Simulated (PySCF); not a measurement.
# IrCl6 (-3): ligand-field states, spin distribution, part 2 of 2

PySCF 2.14.0. Atoms count from 0.

### Step 8. Ligand-field states: state-averaged CASSCF (basis x2c-TZVPall) in water

The job: settings as JSON, then the geometry in Å.

```
{"job": {"kind": "lf", "basis": "x2c-TZVPall", "nevpt": true, "solvent": "water"}, "charge": -3, "metal": "Ir", "open_shell": "d6"}
Ir     0.000000     0.000000     0.000000
Cl    -0.000000     2.400672     0.000000
Cl     0.000000    -2.400672    -0.000000
Cl     0.000000    -0.000000     2.400672
Cl    -0.000000     0.000000    -2.400672
Cl     2.400672     0.000000     0.000000
Cl    -2.400672    -0.000000    -0.000000
```

Level: state-averaged CASSCF of the metal d shell, SC-NEVPT2 on the averaged canonical orbitals, state-interaction spin-orbit coupling.

The program printed:

```text
basis functions 303, electrons 182, active (6e, 5o)
stage 1: DIIS on the effective Fock matrix, level shift 0.30
cycle   1  E = -20582.4035348640  dE = -2.058e+04  max|g| = 2.863e+00
cycle   2  E = -20588.1406723393  dE = -5.737e+00  max|g| = 2.454e+00
cycle   3  E = -20590.8810963609  dE = -2.740e+00  max|g| = 1.170e+00
cycle   4  E = -20592.4802615902  dE = -1.599e+00  max|g| = 2.213e-01
cycle   5  E = -20592.5589213845  dE = -7.866e-02  max|g| = 1.425e-01
cycle   6  E = -20592.5751155254  dE = -1.619e-02  max|g| = 5.408e-02
cycle   7  E = -20592.5777108785  dE = -2.595e-03  max|g| = 3.323e-02
cycle   8  E = -20592.5783247636  dE = -6.139e-04  max|g| = 1.656e-02
cycle   9  E = -20592.5784624320  dE = -1.377e-04  max|g| = 6.894e-03
cycle  10  E = -20592.5784802528  dE = -1.782e-05  max|g| = 3.964e-03
cycle  11  E = -20592.5784871570  dE = -6.904e-06  max|g| = 1.673e-03
cycle  12  E = -20592.5784884970  dE = -1.340e-06  max|g| = 7.653e-04
cycle  13  E = -20592.5784888053  dE = -3.083e-07  max|g| = 3.688e-04
cycle  14  E = -20592.5784889394  dE = -1.341e-07  max|g| = 1.520e-04
cycle  15  E = -20592.5784889719  dE = -3.249e-08  max|g| = 8.961e-05
cycle  16  E = -20592.5784889829  dE = -1.098e-08  max|g| = 6.808e-05
cycle  17  E = -20592.5784889903  dE = -7.371e-09  max|g| = 5.250e-05
cycle  18  E = -20592.5784889933  dE = -3.038e-09  max|g| = 4.435e-05
cycle  19  E = -20592.5784889955  dE = -2.179e-09  max|g| = 3.369e-05
cycle  20  E = -20592.5784889962  dE = -7.094e-10  max|g| = 2.863e-05
cycle  21  E = -20592.5784889968  dE = -5.930e-10  max|g| = 2.774e-05
cycle  22  E = -20592.5784889973  dE = -4.839e-10  max|g| = 2.261e-05
cycle  23  E = -20592.5784889976  dE = -3.020e-10  max|g| = 2.180e-05
cycle  24  E = -20592.5784889979  dE = -3.056e-10  max|g| = 1.838e-05
cycle  25  E = -20592.5784889980  dE = -1.601e-10  max|g| = 1.541e-05
cycle  26  E = -20592.5784889982  dE = -1.601e-10  max|g| = 1.549e-05
cycle  27  E = -20592.5784889983  dE = -1.128e-10  max|g| = 1.432e-05
cycle  28  E = -20592.5784889984  dE = -8.367e-11  max|g| = 1.299e-05
cycle  29  E = -20592.5784889985  dE = -9.095e-11  max|g| = 1.172e-05
cycle  30  E = -20592.5784889986  dE = -6.912e-11  max|g| = 1.046e-05
cycle  31  E = -20592.5784889986  dE = -4.729e-11  max|g| = 9.581e-06
converged average energy = -20592.5784889986

 mult deg   label        CASSCF/cm-1   NEVPT2/cm-1
   1   1   1A1g                0.0           0.0
   3   3   3T1g            13325.0       19808.2
   3   3   3T2g            17657.0       23418.3
   1   3   1T1g            18431.3       24496.1
   1   3   1T2g            26578.4       31249.2
   5   3   5T2g            20333.0       33067.1
   3   3   3T1g            32784.7       43557.6
   3   3   3T2g            33566.7       44358.8
   3   3   3T2g            37921.2       46909.6
   3   3   3T1g            36715.6       47405.8
   3   2   3Eg             36948.4       47748.0
   1   3   1T2g            39442.5       49550.4
   1   2   1Eg             40000.7       50084.0
   1   1   1A1g            41081.4       50977.3
   1   3   1T2g            45472.2       53996.3
   1   3   1T1g            45159.2       54273.2
   1   1   1A2g            45814.4       54865.3
   3   3   3T1g            48568.8       55512.7
   5   2   5Eg             41301.9       57006.7
   3   1   3A2g            47598.6       58018.6
   1   2   1Eg             53022.3       60770.4
   1   3   1T2g            55783.6       63429.4
   3   2   3Eg             54377.0       68168.1
   1   2   1Eg             60580.0       70244.8
   3   3   3T1g            57111.6       70631.1
   3   3   3T2g            57729.4       71330.5
   3   1   3A1g            58332.1       71858.5
   3   2   3Eg             60774.8       72988.0
   1   1   1A1g            64131.9       74385.7
   3   1   3A2g            64988.7       74809.8
   1   3   1T2g            64427.2       75631.0
   1   1   1A2g            63863.3       76324.1
   1   3   1T1g            66120.3       77696.6
   1   2   1Eg             75473.9       79640.1
   1   1   1A1g            76471.0       81230.2
   3   3   3T2g            72529.6       82102.6
   3   3   3T1g            72853.9       82825.2
   1   3   1T1g            78667.3       87322.6
   1   3   1T2g            77799.9       88754.7
   3   3   3T1g            83652.3       97297.9
   1   2   1Eg             93238.3      105871.4
   1   3   1T2g            97681.6      106193.7
   1   1   1A1g           113247.7      118065.8

spin-orbit levels / cm-1
      0.00  x1  1A1g 0.88 3T1g 0.12
  17695.78  x2  3T1g 0.66 3T2g 0.24 5T2g 0.06
  18707.35  x3  3T1g 0.82 3T2g 0.05 5T2g 0.05
  18942.28  x3  3T2g 0.37 3T1g 0.35 1T1g 0.17
  23751.95  x1  3T1g 0.68 5T2g 0.14 1A1g 0.11
  24088.82  x3  3T1g 0.54 3T2g 0.26 1T1g 0.11
  25397.67  x2  3T2g 0.66 3T1g 0.28
  26546.07  x3  3T2g 0.81 5T2g 0.10 3T1g 0.06
  27892.36  x1  3T2g 0.95
  27982.70  x3  1T1g 0.64 3T2g 0.27 5T2g 0.04
  32248.62  x3  5T2g 0.73 1T2g 0.09 3T2g 0.08
  32752.33  x3  1T2g 0.75 5T2g 0.10 3T1g 0.05
  35146.48  x3  5T2g 0.89 3T2g 0.06
  35184.87  x2  5T2g 0.88 3T2g 0.05
  37631.12  x3  5T2g 0.88 3T1g 0.05
  37817.47  x3  5T2g 0.82 3T1g 0.08 3T1g 0.05
  38037.54  x1  5T2g 0.76 3T1g 0.10 3T1g 0.09
  41810.08  x2  3T1g 0.45 3T2g 0.18 3T2g 0.16
  44344.17  x1  3T1g 0.66 1A1g 0.14 5Eg 0.07
  44351.18  x3  3T2g 0.56 3T1g 0.30
  44874.53  x3  3T1g 0.52 3T2g 0.33 3T2g 0.04
  45625.92  x1  3T2g 0.68 3T2g 0.27 5Eg 0.04
  45788.30  x3  3T1g 0.51 3T2g 0.13 3T2g 0.13
  46183.74  x2  3T1g 0.40 3T2g 0.36 3T2g 0.16
  46849.70  x3  3T2g 0.37 3T1g 0.18 3T1g 0.14
  47357.58  x3  1T2g 0.25 3T2g 0.23 3T1g 0.23
```

Run time: 2.2 min. Hardware: 1 thread of Arm Neoverse V1, shared host; peak memory 1.3 GiB.

Warnings kept with the result: strongly covalent, metal-shell active space is small for this complex.

Key values:

| quantity | value |
| --- | --- |
| spin-orbit constant ζ | 3572 cm⁻¹ |

Powder susceptibility:

| T (K) | χT (cm³ K/mol) | μ(eff) |
| --- | --- | --- |
| 2 | 0.000 | 0.04 |
| 20 | 0.002 | 0.11 |
| 100 | 0.008 | 0.25 |
| 300 | 0.024 | 0.44 |

### Step 9. Ligand-field states: state-averaged CASSCF (avg hs) in water

Settings changed since step 8:

```diff
@@ -1,2 +1,2 @@
-{"job": {"kind": "lf", "basis": "x2c-TZVPall", "nevpt": true, "solvent": "water"}, "charge": -3, "metal": "Ir", "open_shell": "d6"}
+{"job": {"kind": "lf", "basis": {"metal": "x2c-TZVPall", "ligand": "x2c-SVPall"}, "nevpt": true, "solvent": "water", "avg": "hs"}, "charge": -3, "metal": "Ir", "open_shell": "d6"}
 Ir     0.000000     0.000000     0.000000
```

Level: state-averaged CASSCF of the metal d shell, SC-NEVPT2 on the averaged canonical orbitals, state-interaction spin-orbit coupling.

The program printed:

```text
basis functions 189, electrons 182, active (6e, 5o)
stage 1: DIIS on the effective Fock matrix, level shift 0.30
cycle   1  E = -20584.3415651162  dE = -2.058e+04  max|g| = 3.467e+00
cycle   2  E = -20589.5997300229  dE = -5.258e+00  max|g| = 1.857e+00
cycle   3  E = -20591.2987642296  dE = -1.699e+00  max|g| = 8.997e-01
cycle   4  E = -20591.6155671323  dE = -3.168e-01  max|g| = 1.102e-01
cycle   5  E = -20591.6259300493  dE = -1.036e-02  max|g| = 3.064e-02
cycle   6  E = -20591.6266741460  dE = -7.441e-04  max|g| = 1.391e-02
cycle   7  E = -20591.6268847843  dE = -2.106e-04  max|g| = 1.124e-02
cycle   8  E = -20591.6269522692  dE = -6.748e-05  max|g| = 5.576e-03
cycle   9  E = -20591.6269718990  dE = -1.963e-05  max|g| = 2.347e-03
cycle  10  E = -20591.6269762492  dE = -4.350e-06  max|g| = 1.170e-03
cycle  11  E = -20591.6269777392  dE = -1.490e-06  max|g| = 5.723e-04
...
cycle  30  E = -20591.6269789953  dE =  4.766e-10  max|g| = 2.411e-04
cycle  31  E = -20591.6269789292  dE =  6.610e-08  max|g| = 2.345e-04
cycle  32  E = -20591.6269787013  dE =  2.279e-07  max|g| = 4.360e-04
cycle  33  E = -20591.6269780653  dE =  6.360e-07  max|g| = 7.243e-04
cycle  34  E = -20591.6269763464  dE =  1.719e-06  max|g| = 8.757e-04
cycle  35  E = -20591.6269716153  dE =  4.731e-06  max|g| = 1.770e-03
stage 2: quasi-Newton rotations from the point of smallest gradient
cycle  37  E = -20591.6269791686  dE = -1.568e-07  max|g| = 2.054e-04
cycle  38  E = -20591.6269792281  dE = -5.944e-08  max|g| = 5.155e-05
cycle  39  E = -20591.6269792305  dE = -2.408e-09  max|g| = 2.231e-05
cycle  40  E = -20591.6269792307  dE = -2.001e-10  max|g| = 2.322e-06
converged average energy = -20591.6269792307

 mult deg   label        CASSCF/cm-1   NEVPT2/cm-1
   1   1   1A1g                0.0           0.0
   3   3   3T1g            13407.6       19807.9
   3   3   3T2g            17859.3       23716.6
   1   3   1T1g            18963.5       24823.4
   1   3   1T2g            27586.0       32108.2
   5   3   5T2g            19761.7       32735.6
   3   3   3T1g            33220.0       44097.0
   3   3   3T2g            34111.5       44863.8
   3   3   3T2g            38797.0       47771.0
   3   3   3T1g            37426.4       47951.8
   3   2   3Eg             37561.0       48260.3
   1   3   1T2g            40468.3       50367.9
   1   2   1Eg             40956.9       50927.0
   1   1   1A1g            42095.2       51858.6
   1   3   1T2g            47019.9       55213.8
   1   3   1T1g            46365.3       55476.7
   1   1   1A2g            46972.2       56088.9
   3   3   3T1g            49855.9       57312.4
   5   2   5Eg             41033.0       57462.1
   3   1   3A2g            48644.8       59028.8
   1   2   1Eg             54641.8       62310.1
   1   3   1T2g            57456.0       65489.0
   3   2   3Eg             55237.1       69366.2
   3   3   3T1g            58038.1       71651.0
   1   2   1Eg             62101.8       72178.8
   3   3   3T2g            58688.5       72461.8
   3   1   3A1g            59329.2       73106.3
   3   2   3Eg             62083.1       74394.5
   1   1   1A1g            65892.3       76295.7
   3   1   3A2g            66904.5       76375.3
   1   3   1T2g            66100.9       77052.3
   1   1   1A2g            65388.9       77842.0
   1   3   1T1g            67889.0       79310.4
   1   2   1Eg             78438.5       82099.9
   1   1   1A1g            79150.3       84027.2
   3   3   3T2g            74481.0       84082.6
   3   3   3T1g            74749.0       84902.0
   1   3   1T1g            81135.5       89670.8
   1   3   1T2g            79871.4       91169.9
   3   3   3T1g            85307.3       99243.9
   1   2   1Eg             95384.6      108306.5
   1   3   1T2g           100758.2      108804.1
   1   1   1A1g           117299.4      121449.1

spin-orbit levels / cm-1
      0.00  x1  1A1g 0.87 3T1g 0.12
  17691.12  x2  3T1g 0.66 3T2g 0.24 5T2g 0.07
  18750.59  x3  3T1g 0.82 5T2g 0.05 3T2g 0.05
  19016.78  x3  3T2g 0.36 3T1g 0.35 1T1g 0.16
  23975.77  x1  3T1g 0.66 5T2g 0.15 1A1g 0.12
  24350.67  x3  3T1g 0.52 3T2g 0.26 1T1g 0.12
  25793.74  x2  3T2g 0.66 3T1g 0.28
  26949.84  x3  3T2g 0.78 5T2g 0.13 3T1g 0.05
  28486.40  x1  3T2g 0.95
  28508.73  x3  1T1g 0.63 3T2g 0.26 5T2g 0.05
  32207.10  x3  5T2g 0.79 3T2g 0.13 3A2g 0.04
  33642.76  x3  1T2g 0.83 3T2g 0.05 3T1g 0.05
  35123.90  x3  5T2g 0.87 3T2g 0.07
  35156.85  x2  5T2g 0.87 3T2g 0.06
  37666.92  x3  5T2g 0.88 3T1g 0.05
  37890.05  x3  5T2g 0.82 3T1g 0.09 3T1g 0.05
  38158.98  x1  5T2g 0.75 3T1g 0.12 3T1g 0.09
  42411.71  x2  3T1g 0.45 3T2g 0.20 3T2g 0.15
  45004.95  x3  3T2g 0.56 3T1g 0.30
  45078.71  x1  3T1g 0.66 1A1g 0.14 5Eg 0.08
  45539.11  x3  3T1g 0.50 3T2g 0.35 5Eg 0.04
  46434.79  x1  3T2g 0.67 3T2g 0.27 5Eg 0.04
  46587.59  x3  3T1g 0.51 3T2g 0.13 3T2g 0.12
  46890.97  x2  3T1g 0.42 3T2g 0.34 3T2g 0.15
  47584.04  x3  3T2g 0.34 3T1g 0.18 3T1g 0.14
  48072.23  x3  3T1g 0.24 1T2g 0.24 3T2g 0.20
```

It took 63 s on 1 thread of Arm Neoverse V1, shared host; peak memory 0.86 GiB.

Warnings kept with the result: strongly covalent, metal-shell active space is small for this complex.

Key values:

| quantity | value |
| --- | --- |
| spin-orbit constant ζ | 3730 cm⁻¹ |

Powder susceptibility:

| T (K) | χT (cm³ K/mol) | μ(eff) |
| --- | --- | --- |
| 2 | 0.000 | 0.04 |
| 20 | 0.002 | 0.12 |
| 100 | 0.009 | 0.27 |
| 300 | 0.027 | 0.47 |

### Step 10. The runs side by side

From the NEVPT2 states (cm⁻¹; the spread is that of the fitted one-electron ligand-field levels):

| step | setting | ground state | next state | orbital spread | Racah B | ζ | μ(eff), 300 K |
| --- | --- | --- | --- | --- | --- | --- | --- |
| 3 | as given | 1A1g | 3T1g at 20191 | 24950 | 619 | 3596 | 0.43 |
| 8 | basis x2c-TZVPall | 1A1g | 3T1g at 19808 | 24284 | 596 | 3572 | 0.44 |
| 9 | avg hs | 1A1g | 3T1g at 19808 | 24696 | 639 | 3730 | 0.47 |

### Step 11. Results

The summary covers parts 1 to 2.

| quantity | value |
| --- | --- |
| point group | Oh |
| rotational constants (main isotopes) | 0.63, 0.63, 0.63 GHz |
| spin-orbit constant ζ (step 3, state-averaged CASSCF in water) | 3596 cm⁻¹ |
| ground multiplicity, μ(eff) at 300 K (step 3, 6 donors at 2.40 Å) | 1, 0.43 μB |
| ground multiplicity, μ(eff) at 300 K (step 8, 6 donors at 2.40 Å) | 1, 0.44 μB |
| ground multiplicity, μ(eff) at 300 K (step 9, 6 donors at 2.40 Å) | 1, 0.47 μB |

**Reading.** Relaxing lowered the energy by 0.053 eV in 17 steps; the close pair that moved most is Ir0–Cl5, from 2.365 to 2.402 Å. No frequency check was run at this level, so the end point may be a saddle. In step 3, χT goes from 0.00 at 2 K to 0.02 cm³ K/mol at 300 K: the ground level is non-magnetic, and only a small temperature-independent term remains. The bonding is strongly covalent, and an active space of the metal's shell alone is small for it, so these values are rough.
